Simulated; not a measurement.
# TaBr5: the cost of one run

Program: an electronic-structure code. Level of theory: DFT PBE, scalar-relativistic, plane waves, PAW. These are calculated values, not measurements.

3 further runs of the same task are left out: 2 that didn't finish, 1 set aside as unsound or not needed.

## (1) The starting structure

The structure is tetragonal, space group I4/mmm (No. 139). The conventional cell has a = 5.971 Å, b = 5.971 Å, c = 10.390 Å, α = 90.00°, β = 90.00°, γ = 90.00°. Ta (site symmetry 4/mmm) has 8 Br at 3.35 Å in its first shell of neighbours. Around Br (site symmetry 2/m) lie 6 Br at 2.99 to 3.35 Å and 2 Ta at 3.35 Å. Br (site symmetry 4/mmm) has 8 Br at 3.35 Å in its first shell of neighbours.

As a file:

```cif
data_structure
_symmetry_space_group_name_H-M 'P 1'
_symmetry_Int_Tables_number 1
_cell_length_a 6.6946
_cell_length_b 6.6946
_cell_length_c 6.6946
_cell_angle_alpha 127.027
_cell_angle_beta 127.027
_cell_angle_gamma 78.206
_cell_volume 185.24
loop_
_atom_site_label
_atom_site_type_symbol
_atom_site_fract_x
_atom_site_fract_y
_atom_site_fract_z
_atom_site_occupancy
Ta1 Ta 0.50000 0.50000 0.00000 1
Br1 Br 0.50000 0.50000 0.50000 1
Br2 Br 0.00000 0.00000 0.50000 1
Br3 Br 0.50000 0.00000 0.00000 1
Br4 Br 0.00000 0.50000 0.00000 1
Br5 Br 0.00000 0.00000 0.00000 1
```

The cell is invented: random cell by space group and Wyckoff sites (I4/mmm, No. 139). Lengths come from tabulated atomic sizes and are only a guess.

## (2) A first look at the guess

input.yaml

```yaml
crystal:
  lattice:
    - [-2.98567791, 2.98567791, 5.19508837]
    - [2.98567791, -2.98567791, 5.19508837]
    - [2.98567791, 2.98567791, -5.19508837]
  atoms:
    - { symbol: Ta, position: [0.5, 0.5, 0.0] }
    - { symbol: Br, position: [0.5, 0.5, 0.5] }
    - { symbol: Br, position: [0.0, 0.0, 0.5] }
    - { symbol: Br, position: [0.5, 0.0, 0.0] }
    - { symbol: Br, position: [0.0, 0.5, 0.0] }
    - { symbol: Br, position: [0.0, 0.0, 0.0] }
basis:
  ecutwfc: 420
kpoints:
  mp_grid: { grid: [4, 4, 4] }
hamiltonian:
  xc: pbe
scf:
  occupations: { method: gaussian, width: 0.1 }
  lower_state_search: "off"
output:
  forces: true
  stress: true
  eigenvalues: true
```

The run is started by

```sh
$ dft run input.yaml --threads 1 --pin off --max-ram 2560MiB --backend cpu --events-out ev --progress --plain --runs-dir out
```

What time and memory should one allow on 1 thread of Intel Xeon Gold 6455B (Sapphire Rapids), shared host?

About 2.4 s, with a peak of 0.45 GiB.
